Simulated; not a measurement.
# NaCaSe6: a trial structure relaxed

Aim: relax a trial structure of NaCaSe6 and see where it ends.

Computed with an electronic-structure code (DFT PBE, scalar-relativistic, plane waves, PAW, unless a step's input says otherwise).

**1. The system as given**

It takes space group Fm-3m (No. 225, cubic). Conventional cell: a = 11.572 Å, b = 11.572 Å, c = 11.572 Å, α = 90.00°, β = 90.00°, γ = 90.00°. Na (site symmetry m-3m) is surrounded by 6 Se at 2.84 Å. Ca (site symmetry m-3m) is surrounded by 6 Se at 2.94 Å. Around Se (site symmetry 4mm) lie 1 Na at 2.84 Å and 1 Ca at 2.94 Å.

Structure file:

```
CELL_PARAMETERS angstrom
0.00000 5.78604 5.78604
5.78604 0.00000 5.78604
5.78604 5.78604 0.00000
ATOMIC_POSITIONS crystal
Na 0.00000 0.00000 0.00000
Ca 0.50000 0.50000 0.50000
Se 0.75417 0.24583 0.24583
Se 0.24583 0.75417 0.24583
Se 0.24583 0.24583 0.75417
Se 0.24583 0.75417 0.75417
Se 0.75417 0.24583 0.75417
Se 0.75417 0.75417 0.24583
```

A structure generator made this guess: perovskite family, tilts a0a0a0, rock order on B (Fm-3m, No. 225). Lengths come from tabulated atomic sizes and are only a guess.

**2. Probe: one point on a coarse mesh**

Input file input.yaml:

```yaml
crystal:
  lattice:
    - [0.0, 5.78603586, 5.78603586]
    - [5.78603586, 0.0, 5.78603586]
    - [5.78603586, 5.78603586, 0.0]
  atoms:
    - { symbol: Na, position: [0.0, 0.0, 0.0] }
    - { symbol: Ca, position: [0.5, 0.5, 0.5] }
    - { symbol: Se, position: [0.75417096, 0.24582904, 0.24582904] }
    - { symbol: Se, position: [0.24582904, 0.75417096, 0.24582904] }
    - { symbol: Se, position: [0.24582904, 0.24582904, 0.75417096] }
    - { symbol: Se, position: [0.24582904, 0.75417096, 0.75417096] }
    - { symbol: Se, position: [0.75417096, 0.24582904, 0.75417096] }
    - { symbol: Se, position: [0.75417096, 0.75417096, 0.24582904] }
basis:
  ecutwfc: 420
kpoints:
  mp_grid: { grid: [4, 4, 4] }
hamiltonian:
  xc: pbe
scf:
  occupations: { method: gaussian, width: 0.1 }
  lower_state_search: "off"
output:
  forces: true
  stress: true
  eigenvalues: true
```

The run is started by

```console
$ dft run input.yaml --threads 1 --pin off --max-ram 2048MiB --backend cpu --events-out ev --progress --plain --runs-dir out
```

Log (excerpt; [...] marks lines left out):

```text
Warning: RAYON_NUM_THREADS=1 ignored (pool sized by the plan → 1); use --threads N
[...]
Pseudopotentials: kind: paw
Pseudopotential: Na, paw, valence charge 9, recommended cutoff 420 eV (normal), Na.paw
Pseudopotential: Ca, paw, valence charge 10, recommended cutoff 420 eV (normal), Ca.paw
Pseudopotential: Se, paw, valence charge 16, recommended cutoff 420 eV (normal), Se.paw
Functional definition: PBE
[...]
Crystal: 8 atoms, lattice volume = 387.412 Å³
Basis set: ecut = 420 eV, 7631 PW (Γ), exchange–correlation on 120×120×120 points (8 copies of the dense FFT grid, shifted against one another)
Bands: 69, of which v1, the nominal top of the filled ones, is band 58 counted from 1 (57 counted from 0)
Symmetry: 48 space group operations
Space group: Fm-3m (ITA 225), of the structure as read, at distance tolerance 7.3e-5 Å
k-points: 8 of 64
[...]
SCF iter   1: F=—  HF=-36113.192723 eV  |F-HF|=—  |Δ(HF+E_count)|=         —  Δρ=8.81e-4  dr2=5.89e-3  ethr=1.77e-3  ⟨swp⟩=7.8  Hψ=2272  notcnv=0  defer=7
[...]
SCF iter   7: F=-36113.201267 eV  HF=-36113.201267 eV  |F-HF|=4.12e-9  |Δ(HF+E_count)|=   1.08e-7  Δρ=1.89e-6  dr2=2.14e-8  ethr=8.70e-11  ⟨swp⟩=12.5  Hψ=2408  notcnv=0
[...]
SCF converged after 7 iterations
Free energy (F): -36113.201267 eV
[...]
E sigma→0 (E₀):  -36113.138822 eV
Entropy (-TS):   -0.124891 eV (-15.611 meV/atom)
Fermi energy:    0.083343 eV
[...]
--- Forces (eV/Å), atoms counted from 1 ---
  atom   1  Na    -0.00000000    -0.00000000    -0.00000000
  atom   2  Ca     0.00000000    -0.00000000    -0.00000000
  atom   3  Se     0.17109962    -0.00000000    -0.00000000
  atom   4  Se     0.00000000     0.17109962     0.00000000
  atom   5  Se     0.00000000    -0.00000000     0.17109962
  atom   6  Se    -0.17109962    -0.00000000     0.00000000
  atom   7  Se     0.00000000    -0.17109962    -0.00000000
  atom   8  Se    -0.00000000     0.00000000    -0.17109962
[...]
--- Stress (GPa, compression-positive) ---
       -2.184692       0.000000       0.000000
        0.000000      -2.184692       0.000000
       -0.000000      -0.000000      -2.184692
  P = ⅓ Tr σ = -2.1847 GPa (-21.847 kbar)
--- Band table (eV; the first three rows and the last of 8) ---
[...]
```

Wall time 11 s (1 thread of Arm Neoverse V2, shared host); peak memory 0.63 GiB.

The probe gives pressure -2.2 GPa, largest force 0.17 eV/Å, gap on this mesh none (metal). The coarse relaxation is skipped.

**3. Full relaxation**

Changes to input.yaml since step 2:

```diff
@@ -17,3 +17,3 @@
 kpoints:
-  mp_grid: { grid: [4, 4, 4] }
+  mp_grid: { grid: [6, 6, 6] }
 hamiltonian:
@@ -22,3 +22,2 @@
   occupations: { method: gaussian, width: 0.1 }
-  lower_state_search: "off"
 output:
@@ -27 +26,10 @@
   eigenvalues: true
+  write_density: true
+  write_potential: true
+  elf: true
+  volumetric_format: npy
+relax:
+  adjacent_minimum: "off"
+  f_tol: 0.01
+  max_steps: 80
+  cell: { stress_tol: 0.05 }
```

The run is started by

```console
$ dft run input.yaml --threads 1 --pin off --max-ram 2048MiB --backend cpu --events-out ev --progress --plain --runs-dir out
```

Log:

```text
Warning: RAYON_NUM_THREADS=1 ignored (pool sized by the plan → 1); use --threads N
Engine: dft, aarch64-unknown-linux-gnu
[... 5 set-up lines as earlier in the session ...]
  parameter kappa = 0.804
  parameter beta = 0.06672455060314922
  exchange = pbe_x(kappa = kappa, mu = beta*pi^2/3)
  correlation = pbe_c(beta = beta)
Crystal: 8 atoms, lattice volume = 387.412 Å³
Basis set: ecut = 420 eV, 7631 PW (Γ), exchange–correlation on 120×120×120 points (8 copies of the dense FFT grid, shifted against one another)
Bands: 69, of which v1, the nominal top of the filled ones, is band 58 counted from 1 (57 counted from 0)
[... 2 set-up lines as earlier in the session ...]
k-points: 16 of 216
Non-local potential: Na, projectors of the file, l = 0: 3, l = 1: 2, l = 2: 1
Non-local potential: Ca, projectors of the file, l = 0: 3, l = 1: 2, l = 2: 2
Non-local potential: Se, projectors of the file, l = 0: 2, l = 1: 2, l = 2: 3, l = 3: 1
PAW form: soft (Blöchl's): semilocal exchange-correlation on the pseudo side does not see the compensation charge
PAW one-centre angular grid: Na, 110 points (default); XC on 64 Gauss nodes
PAW one-centre angular grid: Ca, 110 points (default); XC on 64 Gauss nodes
PAW one-centre angular grid: Se, 590 points (default); XC on 64 Gauss nodes
Initial density: superposition of atomic densities (neutral atoms: chi_scale 0, normalization atom), corrected by the library's trained network
Initial wavefunctions: pseudopotential atomic-orbital guess
Functional: x = pbe(κ = 0.804, μ = 0.2195149727645171), c = pbe(β = 0.06672455060314922)
SCF iter   1: F=—  HF=-36113.232169 eV  |F-HF|=—  |Δ(HF+E_count)|=         —  Δρ=1.13e-3  dr2=8.69e-3  ethr=1.77e-3  ⟨swp⟩=8.9  Hψ=4762  notcnv=0  defer=19
preconditioner: auto → LDOS  [metal: Δε(μ)=0.004 eV  Ē_g=7.693 eV  σ=0.100 eV  W_gap=0.02  n_scr=64 (ndim 8)  ℏωp=11.8 eV  f_vac=0.321  D(μ)=18.95/eV (n_scr^D=168)  β→1.0]
SCF iter   2: F=—  HF=-36113.241822 eV  |F-HF|=—  |Δ(HF+E_count)|=   9.65e-3  Δρ=8.42e-4  dr2=5.46e-3  ethr=7.56e-6  ⟨swp⟩=2.6  Hψ=2404  notcnv=0  defer=45
SCF iter   3: F=—  HF=-36113.240419 eV  |F-HF|=—  |Δ(HF+E_count)|=   1.40e-3  Δρ=1.97e-4  dr2=6.01e-4  ethr=4.75e-6  ⟨swp⟩=2.0  Hψ=1378  notcnv=0  defer=45
SCF iter   4: F=—  HF=-36113.240285 eV  |F-HF|=—  |Δ(HF+E_count)|=   1.34e-4  Δρ=6.07e-5  dr2=1.70e-5  ethr=5.23e-7  ⟨swp⟩=2.0  Hψ=1284  notcnv=0  defer=45
SCF iter   5: F=—  HF=-36113.240247 eV  |F-HF|=—  |Δ(HF+E_count)|=   3.84e-5  Δρ=2.24e-5  dr2=1.58e-6  ethr=1.48e-8  ⟨swp⟩=2.0  Hψ=2040  notcnv=0  defer=43
SCF iter   6: F=—  HF=-36113.240247 eV  |F-HF|=—  |Δ(HF+E_count)|=   4.39e-7  Δρ=7.49e-6  dr2=3.70e-7  ethr=1.37e-9  ⟨swp⟩=2.0  Hψ=1974  notcnv=0  defer=43
SCF iter   7: F=-36113.240247 eV  HF=-36113.240247 eV  |F-HF|=1.14e-8  |Δ(HF+E_count)|=   1.12e-7  Δρ=2.46e-6  dr2=4.22e-8  ethr=8.70e-11  ⟨swp⟩=15.5  Hψ=7395  notcnv=0
SCF 1 converged in 7 iterations: F = -36113.240247 eV  dr2 = 4.22e-8
relax step   1: F+E_penalty+E_count = -36113.24024667 eV  Δ(F+E_penalty+E_count) = +0.000e0 eV  max|allowed force component| = 1.827e-1 eV/Å  Δτ_max = 0.0000 Å  P = -2.255 GPa  Ω = 387.412 Å³  (7 SCF iters, dr2 threshold 1.00e-7 eV, accepted)
[... 13 lines left out ...]
relax step   2: F+E_penalty+E_count = -36113.68962668 eV  Δ(F+E_penalty+E_count) = -4.494e-1 eV  max|allowed force component| = 8.866e-3 eV/Å  Δτ_max = 0.0330 Å  P = -1.422 GPa  Ω = 351.061 Å³  energy of the carried Pulay correction = +7.667e-4 eV  (6 SCF iters, dr2 threshold 8.00e-7 eV, accepted)
[... 11 lines left out ...]
relax step   3: F+E_penalty+E_count = -36113.85041522 eV  Δ(F+E_penalty+E_count) = -1.608e-1 eV  max|allowed force component| = 5.558e-2 eV/Å  Δτ_max = 0.0538 Å  P = +0.735 GPa  Ω = 300.619 Å³  energy of the carried Pulay correction = +1.965e-3 eV  (6 SCF iters, dr2 threshold 8.00e-7 eV, accepted)
[... 11 lines left out ...]
relax step   4: F+E_penalty+E_count = -36113.87631193 eV  Δ(F+E_penalty+E_count) = -2.590e-2 eV  max|allowed force component| = 5.078e-2 eV/Å  Δτ_max = 0.0323 Å  P = -0.147 GPa  Ω = 316.684 Å³  energy of the carried Pulay correction = +1.565e-3 eV  (6 SCF iters, dr2 threshold 8.00e-7 eV, accepted)
[... 9 lines left out ...]
relax step   5: F+E_penalty+E_count = -36113.88003618 eV  Δ(F+E_penalty+E_count) = -3.724e-3 eV  max|allowed force component| = 4.206e-3 eV/Å  Δτ_max = 0.0147 Å  P = -0.038 GPa  Ω = 313.782 Å³  energy of the carried Pulay correction = +1.636e-3 eV  (5 SCF iters, dr2 threshold 1.61e-7 eV, accepted)
[... 11 lines left out ...]
relax step   6: F+E_penalty+E_count = -36113.87826312 eV  Δ(F+E_penalty+E_count) = +1.773e-3 eV  max|allowed force component| = 4.306e-3 eV/Å  Δτ_max = 0.0000 Å  P = -0.038 GPa  Ω = 313.782 Å³  stress off target by 3.85e-2 GPa  SCF on the basis re-selected at this cell (its energy is not comparable with the rows above)  (5 SCF iters)
basis re-selected at this cell: Δ(F+E_penalty+E_count) = +1.773e-3 eV, ΔP = -0.001 GPa vs the last step (what re-selecting the basis moved, of the pressure what is left beyond the Pulay correction that the steps carried, after the strain that the cell walked since its last selection, with what the two solves' SCF thresholds leave and, on support functions, any second-order correction that the steps lacked; it is no measure of the basis error at this ecutwfc). The dense FFT grid was sized anew with the basis: this SCF ran on 54×54×54 points, the steps before it on 60×60×60, so part of this shift can come from that change (see relax.cell in the input reference). This SCF's stress stands 3.85e-2 GPa from its target on what of the cell is left free (relax.cell.stress_tol is 5.00e-2 GPa) and its largest allowed force component is 4.31e-3 eV/Å (relax.f_tol is 1.00e-2 eV/Å): within both
WARN: The input density's exchange-correlation potential varies sharply where the density is thin. Do not read a vacuum level from v_tot or v_xc, or from such a field of the output density. On a cell that repeats whose density bears no net charge and no dipole along the vacuum's axis use v_es (v_loc + v_h of the components); under efield.dipole_correction with no amplitude use v_es + v_field, which holds any external_charges[].barrier, or the levels of the report's work_function block, which leave it out; under a non-zero efield.amplitude the vacuum is tilted and has no level; on a cell that repeats and bears such a dipole with no correction it is tilted too, and efield.dipole_correction with no amplitude gives each side of its ramp a level where efield: is served; in a cell that repeats whose density bears a net charge (total_charge, or a fill off its count) it is curved and has none; of a slab under crystal.periodic whose density bears no net charge use v_es, which has a level on each side, short of where the two are joined; of another it falls or rises all the way out and has none; of a slab beside external_charges read slab_vacuum_level instead, which it has where they leave it neutral. The grid or the basis barely resolves most such structure, and the values can differ between equally converged runs; as a rule a tighter scf.convergence.dr2_threshold does not remove it. Where the density itself ripples (under the LDA too) a higher basis.ecutwfc lessens it. The files hold the spikes' plane waves up to the density's cutoff. Files: v_tot and the like, and their columns of v_z.tsv (output.write_potential); v_xc and the like, and their columns of v_comp_z.tsv (output.write_potential_components); where files of the output density stand in their place, no point of their own thin density is over the threshold below, and this is of outcome.potential() and, of a run that writes arrays (npy), the arrays of these names. Measured: with its Gaussian average of σ = 0.25 Å subtracted twice, the exchange-correlation potential is over 0.1 eV at 340 of the grid points where the equally averaged density (valence and model cores) is under 1e-3 e/Å³, and 1.90 eV at the most among them, at an averaged density of 7.2e-4 e/Å³. See output.write_potential in the manual, Limitations
SCF converged after 5 iterations
Free energy (F): -36113.878263 eV
Harris-Foulkes:  -36113.878263 eV  (|F-HF|=1.46e-11)
Internal energy: -36113.816406 eV  (E = F + TS)
E sigma→0 (E₀):  -36113.847335 eV
Entropy (-TS):   -0.061857 eV (-7.732 meV/atom)
Fermi energy:    1.640772 eV
--- Per-component energies (eV) ---
  E_band       = -3224.977690
  E_kinetic    = 1098.604603
  E_local      = -21294.925700  (includes V_loc(G=0)·N_el)
  E_nonlocal   = -3391.618426
  E_hartree    = 9976.745210
  E_xc         = -790.353153
  E_vxc        = -794.932763  (∫ρ·V_xc dr)
  E_paw        = -12591.654281  (= ΣΔE_a)
  E_vpaw       = 1204.408535  (= ΣTr[D̂ρ^β])
  E_aug_tail   = -0.003564  (compensation charges beyond the density's cutoff)
  E_ewald      = -9120.611095
  E_smearing   = -0.061857  (= −TS)
  E_closure    = 0.000000  (closes the sum)
  Σ components = -36113.878263   (vs F -36113.878263, Δ=0.00e0)
--- Forces (eV/Å), atoms counted from 1 ---
  atom   1  Na     0.00000000    -0.00000000     0.00000000
  atom   2  Ca     0.00000000    -0.00000000     0.00000000
  atom   3  Se     0.00430595     0.00000000     0.00000000
  atom   4  Se     0.00000000     0.00430595     0.00000000
  atom   5  Se     0.00000000     0.00000000     0.00430595
  atom   6  Se    -0.00430595    -0.00000000    -0.00000000
  atom   7  Se    -0.00000000    -0.00430595     0.00000000
  atom   8  Se    -0.00000000    -0.00000000    -0.00430595
  max |Σ_I F_I| component: 8.67e-18 eV/Å
--- Stress (GPa, compression-positive) ---
       -0.038461       0.000000       0.000000
        0.000000      -0.038461       0.000000
        0.000000       0.000000      -0.038461
  P = ⅓ Tr σ = -0.0385 GPa (-0.385 kbar)
--- Band table (eV; the first three rows and the last of 16) ---
  k-point 0: bands = ["-48.3493", "-45.3713", "-45.3712", "-45.3712", "-45.3712", "-45.3712", "-45.3712", "-45.3706", "-45.3706", "-45.3705", "-45.3705", "-45.3705", "-45.3702", "-45.2953", "-45.2953", "-45.2953", "-45.2949", "-45.2949", "-45.2949", "-45.2948", "-45.2948", "-45.2948", "-45.2945", "-45.2945", "-45.2945", "-45.2759", "-45.2758", "-45.2758", "-45.2758", "-45.2757", "-45.2757", "-36.9271", "-20.3095", "-20.3095", "-20.3095", "-18.0908", "-18.0908", "-18.0908", "-10.3327", "-9.6713", "-9.6713", "-9.6713", "-9.5529", "-9.5529", "-1.5424", "-0.3063", "-0.3063", "-0.3063", "-0.2601", "-0.2601", "-0.2601", "1.0711", "1.0711", "1.4616", "1.4616", "1.4616", "2.0790", "2.0790", "2.0790", "2.3634", "2.3634", "2.3634", "6.6334", "6.8094", "6.8094", "6.8094", "7.3035", "8.1546", "9.0086"]
[... 3 lines left out ...]
--- Relaxed structure (5 steps of the walk, 5 accepted, 1 SCFs on fresh bases) ---
  F+E_penalty+E_count = -36113.87826312 eV   max|allowed force component| = 4.306e-3 eV/Å   (the final SCF, on the basis selected at the relaxed cell)
  cell:  # Å, volume = 313.7820 Å³
    - [3.3119918213821344e-34, 5.393441839323461, 5.3934418393234616]
    - [5.393441839323461, 4.305589367796774e-33, 5.3934418393234616]
    - [5.393441839323461, 5.393441839323461, -5.095372032895589e-34]
  atoms:
    - { symbol: Na, position: [1.3116778725596121e-19, -2.810738298342058e-19, 1.8738255322278612e-20] }
    - { symbol: Ca, position: [0.5, 0.5, 0.5] }
    - { symbol: Se, position: [0.7544426671409494, 0.2455573328590504, 0.2455573328590504] }
    - { symbol: Se, position: [0.2455573328590504, 0.7544426671409494, 0.2455573328590504] }
    - { symbol: Se, position: [0.24555733285905043, 0.24555733285905043, 0.7544426671409494] }
    - { symbol: Se, position: [0.24555733285905046, 0.7544426671409494, 0.7544426671409494] }
    - { symbol: Se, position: [0.7544426671409494, 0.24555733285905046, 0.7544426671409494] }
    - { symbol: Se, position: [0.7544426671409493, 0.7544426671409493, 0.24555733285905057] }
```

It took 2.5 min on 1 thread of Arm Neoverse V2, shared host; peak memory 0.78 GiB.

Step by step:

```
step  E - E(step 1) (eV/cell)  largest force component (eV/Å)  pressure (GPa)  volume (Å³)
   1                   0.0000                          0.1827           -2.25       387.41
   2                  -0.4494                          0.0089           -1.42       351.06
   3                  -0.6102                          0.0556            0.73       300.62
   4                  -0.6361                          0.0508           -0.15       316.68
   5                  -0.6398                          0.0042           -0.04       313.78
   6                  -0.6380                          0.0043           -0.04       313.78
```

Step 1 is the start. Step 6 repeats the geometry before it on a plane-wave basis chosen anew for that cell, so its energy need not be comparable with the rows above.

Lengths and angles in the start's conventional setting:

|  | before | after | change |
| --- | --- | --- | --- |
| a (Å) | 11.572 | 10.787 | -6.8 % |
| b (Å) | 11.572 | 10.787 | -6.8 % |
| c (Å) | 11.572 | 10.787 | -6.8 % |
| volume (Å³/atom) | 48.43 | 39.22 | -19.0 % |
| shortest distance (Å) | 2.845 | 2.649 | -6.9 % |
| space group (0.01 Å) | Fm-3m | Fm-3m | same |

Forces and stress were held to the start's 48 operations: a distortion of lower symmetry was not tested.

The maps below are laid out on this run's own conventional cell (a, b, c = 10.787, 10.787, 10.787 Å).

Density in a lattice plane of the grid's cell (edges 10.79 and 10.79 Å, at 0.000 of the third edge), which holds Na and Ca and Se.

Values in e/Å³, 12 rows by 12 columns:
```
 0.27  0.07  0.27  0.72  0.23  0.12  0.78  0.12  0.23  0.72  0.26  0.07
 0.98  0.27  0.04  0.04  0.04  0.23  0.73  0.23  0.04  0.04  0.04  0.26
39.91  0.72  0.04  0.01  0.04  0.72 39.91  0.72  0.04  0.01  0.04  0.72
 0.73  0.23  0.04  0.04  0.04  0.27  0.98  0.26  0.04  0.04  0.04  0.23
 0.78  0.12  0.23  0.72  0.27  0.07  0.27  0.07  0.26  0.72  0.23  0.12
 6.96  0.78  0.73 39.91  0.98  0.27 20.77  0.27  0.98 39.91  0.73  0.78
 0.78  0.12  0.23  0.72  0.26  0.07  0.27  0.07  0.27  0.72  0.23  0.12
 0.73  0.23  0.04  0.04  0.04  0.26  0.98  0.27  0.04  0.04  0.04  0.23
39.91  0.72  0.04  0.01  0.04  0.72 39.91  0.72  0.04  0.01  0.04  0.72
 0.98  0.26  0.04  0.04  0.04  0.23  0.73  0.23  0.04  0.04  0.04  0.27
 0.27  0.07  0.26  0.72  0.23  0.12  0.78  0.12  0.23  0.72  0.27  0.07
20.77  0.27  0.98 39.91  0.73  0.78  6.96  0.78  0.73 39.91  0.98  0.27
```
Columns run along the first of these edges and rows up along the second, over one cell in 12 and 12 even steps from the bottom left corner. Atoms in the plane (fractional): Na at (0.00, 0.00), Na at (0.50, 0.50), Ca at (0.00, 0.50), Ca at (0.50, 1.00), Se at (0.25, 1.00), Se at (0.75, 0.50), Se at (0.00, 0.25), Se at (0.50, 0.75), Se at (0.25, 0.50), Se at (0.75, 1.00), Se at (0.00, 0.75), Se at (0.50, 0.25).

ELF in the same plane.

Ten even steps from '0' (0.01) to '9' (0.86):
```
650698799329992399789605
011278886101210168887211
997213531268886213531279
789610001689898610001698
158720002785158720002785
898610001698789610001689
886213531279997213531268
210168887211011278886101
992399789605650698799329
895397159616161695179359
992399789605650698799329
210168887211011278886101
886213531279997213531268
898610001698789610001689
158720002785158720002785
789610001689898610001698
997213531268886213531279
011278886101210168887211
650698799329992399789605
161695179359895397159616
```
Columns run along the first of these edges and rows up along the second, over one cell in 24 and 20 even steps from the bottom left corner. Atoms in the plane (fractional): Na at (0.00, 0.00), Na at (0.50, 0.50), Ca at (0.00, 0.50), Ca at (0.50, 1.00), Se at (0.25, 1.00), Se at (0.75, 0.50), Se at (0.00, 0.25), Se at (0.50, 0.75), Se at (0.25, 0.50), Se at (0.75, 1.00), Se at (0.00, 0.75), Se at (0.50, 0.25).

Both are smooth fields of the valence electrons: close to the nuclei they are not physical.

The highest ELF values outside the cores: 0.85 in the shell around Se, 0.9 Å from Se.

[end of part 1 of 2]
